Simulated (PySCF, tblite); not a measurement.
# C₅H₁₀BN: geometry, infrared bands and NMR shifts

Wanted: the infrared bands and NMR shifts of C₅H₁₀BN (`C#[N+][B@@H-](C)C(=C)C`), by calculation.

Computed with tblite 0.8.0 and PySCF 2.14.0, with density-fitted response routines of our own, on a single molecule in the gas phase. Atoms count from 0, in the outputs and in this text.

## 1. The starting structure

17 atoms, charge 0, multiplicity 1; geometry from: force field or distance geometry start.

Bonds of the start (Å): C0–N1 1.14, N1–B2 1.51, B2–C3 1.60, B2–C4 1.59, C4–C5 1.35, C4–C6 1.50, C0–H7 1.06, B2–H8 1.19, C3–H9 1.12, C3–H10 1.12, C3–H11 1.10, C5–H12 1.08, C5–H13 1.08, C6–H14 1.12, C6–H15 1.11, C6–H16 1.11.

## 2. Optimising the geometry with GFN2-xTB

The job: settings as JSON, then the geometry in Å.

```
{"job": {"kind": "relax", "xc": "GFN2-xTB", "basis": "xTB"}, "charge": 0, "multiplicity": 1}
C     -1.637300     2.018900    -1.283000
N     -1.238200     1.223000    -0.568100
B     -0.693200     0.181600     0.376800
C     -1.545000    -1.165800     0.206700
C      0.845200    -0.071400     0.085100
C      1.248900    -0.445300    -1.147400
C      1.867700     0.118900     1.164900
H     -2.016800     2.760900    -1.939900
H     -0.840900     0.575500     1.490900
H     -2.594900    -1.003700     0.548100
H     -1.099400    -1.971400     0.844300
H     -1.553100    -1.509200    -0.842100
H      2.301400    -0.615600    -1.339400
H      0.551400    -0.582500    -1.960900
H      1.393300     0.430800     2.128600
H      2.408100    -0.836400     1.350800
H      2.595900     0.903600     0.874800
```

Run with:

```
$ OMP_NUM_THREADS=1 python probes_run.py task.json out
```

This one command runs all jobs of the session in turn.

The log of the run:

```text
step      E/eV     max force
  0    -540.38530    1.897
  1    -540.43756    3.806
  2    -540.50014    1.625
  3    -540.52793    1.216
  4    -540.54984    0.394
  5    -540.57150    0.476
  6    -540.58353    0.471
  7    -540.59051    0.186
  8    -540.59485    0.158
  9    -540.59765    0.158
 10    -540.59883    0.102
 11    -540.59958    0.076
 12    -540.60036    0.104
 13    -540.60122    0.117
 14    -540.60191    0.078
 15    -540.60237    0.055
 16    -540.60278    0.056
 17    -540.60326    0.093
 18    -540.60376    0.092
 19    -540.60421    0.053
 20    -540.60465    0.065
 21    -540.60521    0.091
 22    -540.60592    0.095
 23    -540.60666    0.088
 24    -540.60733    0.061
 25    -540.60804    0.093
 26    -540.60897    0.125
 27    -540.61008    0.120
 28    -540.61108    0.093
 29    -540.61182    0.076
 30    -540.61241    0.069
 31    -540.61291    0.075
 32    -540.61327    0.060
 33    -540.61346    0.045
 34    -540.61358    0.039
 35    -540.61368    0.034
 36    -540.61378    0.031
 37    -540.61385    0.023
 38    -540.61392    0.022
 39    -540.61397    0.023
 40    -540.61404    0.028
 41    -540.61412    0.030
 42    -540.61420    0.022
 43    -540.61427    0.027
 44    -540.61435    0.026
 45    -540.61443    0.034
 46    -540.61450    0.028
 47    -540.61457    0.020
 48    -540.61463    0.021
 49    -540.61470    0.024
 50    -540.61479    0.031
 51    -540.61491    0.027
 52    -540.61503    0.031
 53    -540.61514    0.026
 54    -540.61527    0.039
 55    -540.61541    0.040
 56    -540.61556    0.041
 57    -540.61568    0.028
 58    -540.61578    0.028
 59    -540.61589    0.034
 60    -540.61605    0.043
 61    -540.61624    0.050
 62    -540.61641    0.030
 63    -540.61652    0.023
 64    -540.61661    0.031
 65    -540.61670    0.036
 66    -540.61680    0.026
 67    -540.61687    0.022
 68    -540.61693    0.022
 69    -540.61700    0.031
 70    -540.61709    0.032
 71    -540.61719    0.021
 72    -540.61728    0.021
 73    -540.61740    0.036
 74    -540.61757    0.050
 75    -540.61782    0.048
 76    -540.61810    0.040
 77    -540.61836    0.037
 78    -540.61858    0.039
 79    -540.61880    0.057
 80    -540.61908    0.061
 81    -540.61945    0.065
 82    -540.61985    0.043
 83    -540.62013    0.038
 84    -540.62038    0.041
 85    -540.62061    0.059
 86    -540.62088    0.050
 87    -540.62112    0.036
 88    -540.62133    0.034
 89    -540.62159    0.056
 90    -540.62198    0.088
 91    -540.62242    0.088
 92    -540.62304    0.098
 93    -540.62355    0.060
 94    -540.62424    0.047
 95    -540.62462    0.046
 96    -540.62551    0.058
 97    -540.62639    0.074
 98    -540.62758    0.124
 99    -540.62878    0.150
100    -540.63055    0.219
101    -540.63292    0.112
102    -540.63454    0.132
103    -540.63530    0.170
104    -540.63620    0.066
105    -540.63805    0.147
106    -540.63925    0.386
107    -540.64070    0.134
108    -540.64133    0.306
109    -540.64152    0.153
110    -540.64286    0.072
111    -540.64337    0.074
112    -540.64405    0.059
113    -540.64461    0.046
114    -540.64493    0.062
115    -540.64533    0.068
116    -540.64581    0.071
117    -540.64629    0.053
118    -540.64676    0.057
119    -540.64719    0.076
120    -540.64759    0.058
121    -540.64792    0.059
122    -540.64827    0.033
123    -540.64864    0.036
124    -540.64903    0.039
125    -540.64950    0.048
126    -540.65019    0.065
127    -540.65124    0.118
128    -540.65011    0.214
129    -540.65348    0.086
130    -540.65497    0.121
131    -540.65864    0.210
132    -540.66081    0.153
133    -540.66289    0.195
134    -540.66003    0.480
135    -540.66796    0.151
136    -540.66981    0.115
137    -540.66467    0.493
138    -540.67329    0.094
139    -540.67468    0.056
140    -540.67604    0.286
141    -540.67731    0.092
142    -540.67806    0.054
143    -540.67943    0.044
144    -540.67989    0.052
145    -540.68046    0.049
146    -540.68080    0.033
147    -540.68100    0.032
148    -540.68113    0.029
149    -540.68124    0.037
150    -540.68134    0.025
151    -540.68144    0.029
152    -540.68157    0.033
153    -540.68176    0.029
154    -540.68195    0.043
155    -540.68211    0.051
156    -540.68231    0.059
157    -540.68264    0.046
158    -540.68325    0.064
159    -540.68399    0.061
160    -540.68472    0.053
161    -540.68526    0.045
162    -540.68567    0.064
163    -540.68608    0.052
164    -540.68654    0.048
165    -540.68680    0.036
166    -540.68695    0.029
167    -540.68706    0.026
168    -540.68715    0.021
169    -540.68723    0.021
170    -540.68730    0.020
171    -540.68739    0.021
172    -540.68748    0.022
173    -540.68757    0.020
174    -540.68763    0.014
175    -540.68768    0.018
176    -540.68772    0.019
177    -540.68773    0.011
178    -540.68775    0.007
```

Step by step: (not every step is listed)

| step | energy from step 0 (eV) | largest force (eV/Å) |
| --- | --- | --- |
| 0 | 0.0000 | 1.8975 |
| 1 | -0.0523 | 3.8065 |
| 2 | -0.1148 | 1.6246 |
| 3 | -0.1426 | 1.2164 |
| 4 | -0.1645 | 0.3940 |
| 5 | -0.1862 | 0.4760 |
| 6 | -0.1982 | 0.4707 |
| 7 | -0.2052 | 0.1860 |
| 8 | -0.2095 | 0.1575 |
| 24 | -0.2220 | 0.0607 |
| 40 | -0.2287 | 0.0283 |
| 56 | -0.2303 | 0.0405 |
| 72 | -0.2320 | 0.0211 |
| 88 | -0.2360 | 0.0345 |
| 104 | -0.2509 | 0.0656 |
| 120 | -0.2623 | 0.0584 |
| 136 | -0.2845 | 0.1146 |
| 152 | -0.2963 | 0.0329 |
| 168 | -0.3018 | 0.0210 |
| 173 | -0.3023 | 0.0198 |
| 174 | -0.3023 | 0.0145 |
| 175 | -0.3024 | 0.0184 |
| 176 | -0.3024 | 0.0190 |
| 177 | -0.3024 | 0.0114 |
| 178 | -0.3025 | 0.0073 |

Close pairs (by a distance rule), those that changed most:

| bond | before (Å) | after (Å) | change (Å) |
| --- | --- | --- | --- |
| N1–B2 | 1.508 | 1.449 | -0.059 |
| B2–C3 | 1.603 | 1.642 | +0.039 |
| B2–C4 | 1.586 | 1.625 | +0.039 |
| C3–H10 | 1.120 | 1.086 | -0.034 |
| C6–H14 | 1.119 | 1.089 | -0.030 |
| C3–H9 | 1.116 | 1.088 | -0.028 |
| C4–C5 | 1.350 | 1.324 | -0.025 |
| C6–H15 | 1.113 | 1.089 | -0.024 |

The final coordinates are the input of the step that follows.

## 3. Vibrational analysis with GFN2-xTB

The job: settings as JSON, then the geometry in Å.

```
{"job": {"kind": "ir", "xc": "GFN2-xTB", "basis": "xTB"}, "charge": 0, "multiplicity": 1}
C     -1.657631     1.689347    -1.583297
N     -1.233056     1.136756    -0.670541
B     -0.649138     0.365786     0.408899
C     -1.554676    -0.998411     0.536810
C      0.882391     0.020628    -0.011439
C      1.326953    -0.069625    -1.255760
C      1.804409    -0.248616     1.142228
H     -2.051486     2.207016    -2.410520
H     -0.714311     1.058187     1.376464
H     -2.595893    -0.774869     0.759173
H     -1.174220    -1.620458     1.341537
H     -1.523704    -1.587820    -0.376383
H      2.348044    -0.339460    -1.487165
H      0.696377     0.113681    -2.112734
H      1.388478    -1.028399     1.778073
H      2.791407    -0.559931     0.802990
H      1.909060     0.648220     1.751756
```

The log of the run:

```text
mode    cm-1     km/mol
  1      26.1      3.27
  2      99.6     12.09
  3     133.8      5.85
  4     143.1      2.24
  5     157.6      0.23
  6     182.6      1.40
  7     278.1      2.20
  8     365.6      3.55
  9     406.8      2.72
 10     468.4      0.93
 11     491.6      0.04
 12     602.7     31.02
 13     609.6     32.99
 14     684.4      0.60
 15     708.2      2.40
 16     792.0     30.94
 17     863.8     16.63
 18     887.4     15.87
 19     924.8     21.45
 20     937.7      4.87
 21     968.7      0.83
 22    1003.2      2.27
 23    1033.7     16.63
 24    1045.2      5.18
 25    1052.2     19.20
 26    1209.5     23.25
 27    1371.4      5.73
 28    1395.0      1.25
 29    1438.3      6.81
 30    1480.7      2.66
 31    1492.5      2.37
 32    1517.3      0.24
 33    1518.4      1.62
 34    1699.8     14.05
 35    2226.3    318.88
 36    2433.9    136.38
 37    3001.4     36.87
 38    3008.5     47.61
 39    3018.7     47.57
 40    3019.4     58.24
 41    3029.5     49.64
 42    3048.5     40.37
 43    3051.3     86.78
 44    3073.5     70.71
 45    3348.1    166.82
```

Which atoms move in the most intense modes:

| cm⁻¹ | km/mol | atoms |
| --- | --- | --- |
| 2226 | 318.9 | N1 50 %, C0 39 % |
| 2434 | 136.4 | H8 93 % |
| 3008 | 47.6 | H15 88 % |
| 3019 | 58.2 | H9 64 %, H14 19 % |
| 3030 | 49.6 | H11 87 % |
| 3051 | 86.8 | H12 90 % |
| 3074 | 70.7 | H13 89 % |
| 3348 | 166.8 | H7 86 %, C0 13 % |

## 4. Nuclear shieldings: PBE0/pcSseg-1

Settings changed since step 3:

```diff
@@ -1,2 +1,2 @@
-{"job": {"kind": "ir", "xc": "GFN2-xTB", "basis": "xTB"}, "charge": 0, "multiplicity": 1}
+{"job": {"kind": "nmr", "xc": "PBE0", "basis": "pcSseg-1"}, "charge": 0, "multiplicity": 1}
 C     -1.657631     1.689347    -1.583297
```

With the program's defaults for keys left out, this is: GIAO PBE0/pcSseg-1 NMR shielding, non-relativistic, gas phase.

The log of the run:

```text
coarse grid: 13784 points
cycle   1  E = -275.5523590133  dE =  8.341e-01  |g| = 6.345e-01  |ddm| = 3.516e+00
cycle   2  E = -275.1952614112  dE =  3.571e-01  |g| = 1.324e+00  |ddm| = 1.732e+00
cycle   3  E = -275.6691890864  dE = -4.739e-01  |g| = 1.891e-01  |ddm| = 1.197e+00
cycle   4  E = -275.6762801298  dE = -7.091e-03  |g| = 8.408e-02  |ddm| = 1.748e-01
cycle   5  E = -275.6777371997  dE = -1.457e-03  |g| = 2.441e-02  |ddm| = 7.138e-02
cycle   6  E = -275.6778898909  dE = -1.527e-04  |g| = 4.375e-03  |ddm| = 2.153e-02
cycle   7  E = -275.6778929973  dE = -3.106e-06  |g| = 2.195e-03  |ddm| = 4.616e-03
final grid: 131960 points
cycle   8  E = -275.7165664317  dE = -4.093e-05  |g| = 9.138e-03  |ddm| = 3.530e-02
cycle   9  E = -275.7165422234  dE =  2.421e-05  |g| = 1.394e-02  |ddm| = 1.722e-02
cycle  10  E = -275.7165840585  dE = -4.184e-05  |g| = 3.884e-03  |ddm| = 1.016e-02
cycle  11  E = -275.7165873333  dE = -3.275e-06  |g| = 4.443e-04  |ddm| = 2.268e-03
cycle  12  E = -275.7165873746  dE = -4.126e-08  |g| = 1.982e-04  |ddm| = 5.242e-04
cycle  13  E = -275.7165873839  dE = -9.278e-09  |g| = 5.853e-05  |ddm| = 2.091e-04
cycle  14  E = -275.7165873848  dE = -9.136e-10  |g| = 1.126e-05  |ddm| = 5.974e-05
converged SCF energy = -275.7165873848

GIAO shielding tensors (ppm)
atom      isotropic    diamagn.    paramagn.     s11        s22        s33       span
  0 C       74.992     263.473    -188.481      3.122      7.243    214.611    211.489
  1 N       21.050     326.768    -305.718   -159.183   -142.170    364.502    523.686
  2 B      131.382     187.323     -55.941    121.087    128.504    144.554     23.467
  3 C      174.851     248.881     -74.030    165.810    170.178    188.566     22.756
  4 C       15.907     260.419    -244.512   -116.900    -11.154    175.776    292.676
  5 C       75.523     255.334    -179.811    -32.286    105.202    153.653    185.938
  6 C      156.362     246.832     -90.470    135.528    148.674    184.883     49.355
  7 H       27.358      29.953      -2.595     23.090     23.579     35.405     12.315
  8 H       29.391      29.857      -0.465     26.360     30.061     31.752      5.392
  9 H       31.463      29.643       1.820     27.805     28.573     38.012     10.208
 10 H       31.258      30.748       0.510     26.725     29.643     37.406     10.682
 11 H       31.962      31.637       0.326     28.696     30.449     36.742      8.046
 12 H       26.383      32.004      -5.621     23.733     25.341     30.075      6.341
 13 H       26.948      34.691      -7.744     24.700     25.412     30.730      6.030
 14 H       29.605      30.145      -0.540     25.315     29.570     33.931      8.616
 15 H       29.898      29.951      -0.053     26.168     28.579     34.948      8.780
 16 H       29.710      29.302       0.408     25.931     28.295     34.904      8.973
```

Run time: 40 s. Hardware: 1 thread of Arm Neoverse N1, shared host; peak memory 0.7 GiB.

Shifts follow as δ = σ(reference) − σ, with reference shieldings (ppm) from runs at the same level and on the same kind of geometry: 1H TMS 31.72, 13C TMS 186.9, 15N NH3 267.7, 11B BF3·OEt2 100.1. The references are single molecules in the gas phase, so shifts against H2O, NH3, PH3, H3PO4 or CFCl3 are not on the usual liquid scales and can be off by tens of ppm. Atoms listed in one row are averaged.

| atoms | environment | σ (ppm) | δ (ppm) | δ scaled to CDCl3 |
| --- | --- | --- | --- | --- |
| C4 | fully substituted alkene carbon | 15.9 | 171.0 | 165.0 |
| C0 | nitrilium-type carbon | 75.0 | 111.9 | 107.3 |
| C5 | terminal =CH2 carbon | 75.5 | 111.4 | 106.8 |
| C6 | allylic methyl carbon | 156.4 | 30.6 | 27.9 |
| C3 | methyl carbon bonded to B | 174.9 | 12.1 | 9.9 |
| H12 | hydrogen on a terminal =CH2 carbon | 26.38 | 5.33 | 5.13 |
| H13 | hydrogen on a terminal =CH2 carbon | 26.95 | 4.77 | 4.60 |
| H7 | hydrogen on a nitrilium-type carbon | 27.36 | 4.36 | 4.21 |
| H8 | hydrogen on a boron bonded to 2 C, N | 29.39 | 2.33 | – |
| H14, H15, H16 | hydrogen on an allylic methyl carbon | 29.74 | 1.98 | 1.97 |
| H9, H10, H11 | hydrogen on a methyl carbon bonded to B | 31.56 | 0.16 | 0.25 |
| N1 | donor nitrogen of a Lewis adduct | 21.0 | 246.7 | – |
| B2 | boron bonded to 2 C, N, H | 131.4 | -31.3 | – |

The scaled column applies a straight-line fit of computed shieldings to shifts measured in CDCl3 (root-mean-square error 0.16 ppm for H, 1.9 ppm for C).

The run also stored atomic charges by several schemes (e):

| atoms | Mulliken | IAO | Hirshfeld | ESP fit |
| --- | --- | --- | --- | --- |
| C0 | 0.19 | 0.04 | 0.15 | 0.03 |
| N1 | -0.17 | 0.10 | 0.04 | -0.13 |
| B2 | 0.32 | -0.11 | 0.01 | 0.46 |
| C3 | -0.46 | -0.53 | -0.20 | -0.47 |
| C4 | -0.48 | -0.04 | -0.04 | 0.14 |
| C5 | -0.16 | -0.36 | -0.15 | -0.67 |
| C6 | -0.18 | -0.41 | -0.12 | -0.46 |

Mayer bond orders: C0–N1 2.61, N1–B2 0.72, B2–C3 0.94, B2–C4 0.79, C4–C5 1.98, C4–C6 1.08.

## 5. Outcome

```
                                                              quantity                                   value
                             strongest single infrared mode (GFN2-xTB)                   2226 cm⁻¹, 319 km/mol
                                          zero-point energy (GFN2-xTB)                           86.1 kcal/mol
                                13C shifts against TMS (PBE0/pcSseg-1)     171.0, 111.9, 111.4, 30.6, 12.1 ppm
1H shifts against TMS (PBE0/pcSseg-1, means over atoms taken as alike)  5.33, 4.77, 4.36, 2.33, 1.98, 0.16 ppm
                                15N shifts against NH3 (PBE0/pcSseg-1)                               246.7 ppm
                           11B shifts against BF3·OEt2 (PBE0/pcSseg-1)                               -31.3 ppm
```

Over 178 steps the energy fell by 0.302 eV; of the close pairs, N1–B2 changed most, 1.508 to 1.449 Å. All 45 modes are real, so the xTB geometry is a minimum. The strongest single mode, at 2226 cm⁻¹, moves mainly N1 and C0. GFN2-xTB is a fitted tight-binding method: band positions and strengths are rough. Its intensities can rank the bands wrongly. At PBE0/pcSseg-1: The widest tensor belongs to N1: span 524 ppm, with a paramagnetic part of -306 ppm.
